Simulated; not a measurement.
# C2H6O2Si: ladder of methods at one geometry

How do the methods compare on C2H6O2Si, in result and in cost? A script is to give a ladder of methods at one geometry; the system is C2H6O2Si. SMILES: C[SiH2]OC=O.

Computed with an electronic-structure code, driven from Python. The levels of theory stand in the script.

## 1. The structure

Bond lengths: C1–Si2 1.800 Å, Si2–O3 1.641 Å, O3–C4 1.322 Å, C4–O5 1.279 Å, C1–H6 1.101 Å, C1–H7 1.068 Å, C1–H8 1.152 Å, Si2–H9 1.464 Å, Si2–H10 1.508 Å, C4–H11 1.064 Å. Angles (14 of 16 angles, heavy atoms first): C1–Si2–O3 112.0°, Si2–O3–C4 127.0°, O3–C4–O5 124.1°, C1–Si2–H9 112.6°, C1–Si2–H10 108.6°, O3–Si2–H9 110.2°, O3–Si2–H10 108.2°, Si2–C1–H6 113.7°, Si2–C1–H7 113.9°, Si2–C1–H8 108.7°, O3–C4–H11 112.6°, O5–C4–H11 122.4°, H9–Si2–H10 104.9°, H6–C1–H7 110.0°.

No structure file is read: the coordinates are typed or built in the script.

## 2. The code

Input file c2h6o2si_methods.py:

```python
"""C2H6O2Si at several levels of theory."""

from pathlib import Path
import warnings

import dft as az
import numpy as np

GEOMETRY = """
C    -1.31120    0.55500    0.48410
Si    0.46910    0.75570    0.30770
O     1.23940   -0.68690    0.16980
C     1.11080   -1.56770   -0.80740
O     0.22300   -1.49550   -1.72510
H    -1.80190    0.15150   -0.41570
H    -1.60020   -0.01150    1.34200
H    -1.79040    1.59700    0.59510
H     0.82780    1.62910   -0.81080
H     0.99910    1.45670    1.53310
H     1.69980   -2.44050   -0.65210
"""

warnings.simplefilter("ignore", az.DeckWarning)

mol = az.Crystal.molecule()
for line in GEOMETRY.strip().splitlines():
    symbol, *xyz = line.split()
    mol = mol.atom(symbol, [float(v) for v in xyz])

calc = mol.calculation().basis(gaussian="def2-SVP")

print("functional    E (Ha)        dipole (D)   HOMO (eV)  LUMO (eV)")
for name in ["r2scan", "r2scan0", "hf", "lda", "blyp", "revpbe"]:
    report = calc.functional(name).forces().orbitals().run(threads=1, pin="off", runs_dir="runs").report
    lines = Path(report["orbitals_path"]).read_text().splitlines()
    field_of = lambda key: [line.split("=")[1].strip() for line in lines if line.startswith(key)]
    orbitals = [(27.211386 * float(e), s, float(n)) for e, s, n in zip(field_of("Ene="), field_of("Spin="), field_of("Occup="))]
    homo = max(e for e, _, n in orbitals if n > 0.5)
    lumo = min(e for e, _, n in orbitals if n < 0.5)
    dipole = 4.803205 * np.linalg.norm(report["charge_distribution"]["dipole_moment_e_ang"])
    print(f"{name:10s} {report['free_energy_ev'] / 27.211386246:14.6f} {dipole:9.3f} {homo:11.3f} {lumo:10.3f}")
```

## 3. The calls as engine input

The package turns the script's settings into the engine's input (first run):

```yaml
crystal:
  periodic: [false, false, false]
  atoms:
    - { symbol: C, position_ang: [-1.3112, 0.555, 0.4841] }
    - { symbol: Si, position_ang: [0.4691, 0.7557, 0.3077] }
    - { symbol: O, position_ang: [1.2394, -0.6869, 0.1698] }
    - { symbol: C, position_ang: [1.1108, -1.5677, -0.8074] }
    - { symbol: O, position_ang: [0.223, -1.4955, -1.7251] }
    - { symbol: H, position_ang: [-1.8019, 0.1515, -0.4157] }
    - { symbol: H, position_ang: [-1.6002, -0.0115, 1.342] }
    - { symbol: H, position_ang: [-1.7904, 1.597, 0.5951] }
    - { symbol: H, position_ang: [0.8278, 1.6291, -0.8108] }
    - { symbol: H, position_ang: [0.9991, 1.4567, 1.5331] }
    - { symbol: H, position_ang: [1.6998, -2.4405, -0.6521] }
basis:
  gaussian:
    orbitals: def2-SVP
hamiltonian:
  xc: r2scan
output:
  orbitals: {}
  forces: true
```

## 4. Launch

The run is started by

```console
python c2h6o2si_methods.py
```

The log of the run:

```text
functional    E (Ha)        dipole (D)   HOMO (eV)  LUMO (eV)
r2scan        -519.380981     1.709      -6.795     -1.675
r2scan0       -519.343801     1.765      -8.486     -0.648
hf            -517.654979     1.975     -12.519      3.533
lda           -516.545314     1.659      -6.506     -2.063
blyp          -519.457170     1.596      -6.215     -1.679
revpbe        -519.399396     1.619      -6.290     -1.739
```

Wall time 18 s (1 thread of AMD EPYC 7R43 (Zen 3), shared host); peak memory 0.3 GiB.

## 5. Inputs of later runs

The engine's inputs for some of the other runs:

Run 2, against run 1:

```diff
@@ -19 +19 @@
-  xc: r2scan
+  xc: r2scan0
```

Run 3, against run 1:

```diff
@@ -19 +19 @@
-  xc: r2scan
+  xc: hf
```

Run 6, against run 1:

```diff
@@ -19 +19 @@
-  xc: r2scan
+  xc: revpbe
```

## 6. Run by run

The 6 runs, in the order started:

```
run  functional  energy (eV)  SCF cycles  CPU time (s)
  1      r2scan  -14133.0765          19           4.5
  2     r2scan0  -14132.0648          17           5.4
  3          hf  -14086.1096          14           1.6
  4         lda  -14055.9140          19           1.4
  5        blyp  -14135.1497          19           2.4
  6      revpbe  -14133.5776          17           2.3
```

Totals hang on method, basis and potentials, so only like runs compare.

The fields below are those of run 1.

## 7. The molecule's orbitals and density

Orbitals, density, ELF and potential are computed afterwards from the orbital file.

Frontier orbitals at r2SCAN/def2-SVP, with the share of their density that lies nearest to each atom:

```
orbital  energy (eV)                    lies on
 HOMO-1        -7.91  O5 35 %; O3 28 %; C1 12 %
   HOMO        -6.79   O5 81 %; O3 7 %; H11 6 %
   LUMO        -1.67  C4 45 %; O5 29 %; O3 11 %
```

ELF in a plane through or near 4 of the atoms.

Values, 10 rows by 14 columns:
```
0.00 0.00 0.00 0.00 0.00 0.00 0.00 0.00 0.00 0.00 0.00 0.00 0.00 0.00
0.00 0.00 0.00 0.00 0.00 0.00 0.00 0.04 0.15 0.04 0.00 0.00 0.00 0.00
0.00 0.00 0.00 0.00 0.00 0.00 0.01 0.42 0.90 0.79 0.04 0.00 0.00 0.00
0.00 0.00 0.00 0.01 0.11 0.53 0.24 0.26 0.84 0.56 0.01 0.00 0.00 0.00
0.00 0.00 0.19 0.59 0.45 0.75 0.81 0.80 0.17 0.28 0.41 0.14 0.00 0.00
0.00 0.00 0.39 0.82 0.21 0.42 0.15 0.59 0.74 0.81 1.00 0.91 0.01 0.00
0.00 0.00 0.00 0.06 0.64 0.63 0.14 0.54 0.95 0.63 0.78 0.40 0.00 0.00
0.00 0.00 0.00 0.08 0.48 0.35 0.03 0.58 0.95 0.48 0.03 0.00 0.00 0.00
0.00 0.00 0.00 0.00 0.00 0.00 0.00 0.01 0.03 0.01 0.00 0.00 0.00 0.00
0.00 0.00 0.00 0.00 0.00 0.00 0.00 0.00 0.00 0.00 0.00 0.00 0.00 0.00
```
The map spans 11.2 Å across and 9.2 Å up, centred on the molecule. Atoms in the plane (x, y in Å): C1 (1.4, -0.6), Si2 (0.4, 0.9), C4 (-2.1, -0.2), H8 (2.4, -0.4).

log10 of the density (e/Å³) in the same plane.

Ten even steps from '0' (-4.0) to '9' (1.5):
```
0000000000000000000000000000
0000000000000001100000000000
0000000000001222222100000000
0000000000112233333210000000
0000000001223345544321000000
0000001123444556654321000000
0000112345555566665321000000
0001223456676688665432100000
0012345567777799665543210000
0012356777776677766654321000
0012356799765567777765421000
0012345677665567787765421000
0001234677665456776654321000
0000124566654456766543210000
0000013455443345554432100000
0000001233321223333211000000
0000000011000012221100000000
0000000000000000000000000000
0000000000000000000000000000
0000000000000000000000000000
```
The map spans 11.2 Å across and 9.2 Å up, centred on the molecule. Atoms in the plane (x, y in Å): C1 (1.4, -0.6), Si2 (0.4, 0.9), C4 (-2.1, -0.2), H8 (2.4, -0.4).

On the surface of density 0.002 e/bohr³ the electrostatic potential runs from -1.58 V near O5 to 1.28 V near H11.

## 8. Summary of results

| quantity | value |
| --- | --- |
| runs compared | 6 |
| HOMO-LUMO gap of the mean field (r2SCAN/def2-SVP) | 5.12 eV |

All 6 runs converged (14 to 19 cycles). Caveats:
- The geometry is a force-field or estimated start, not a minimum of this method, and the basis set is short of its limit. A lower total doesn't mark the better method: functionals have no common bound, and MP2 and coupled cluster aren't variational.
- Levels such as HOMO and LUMO are orbital energies: with these approximate functionals they aren't the ionisation energy and electron affinity, and their gap isn't the fundamental gap.
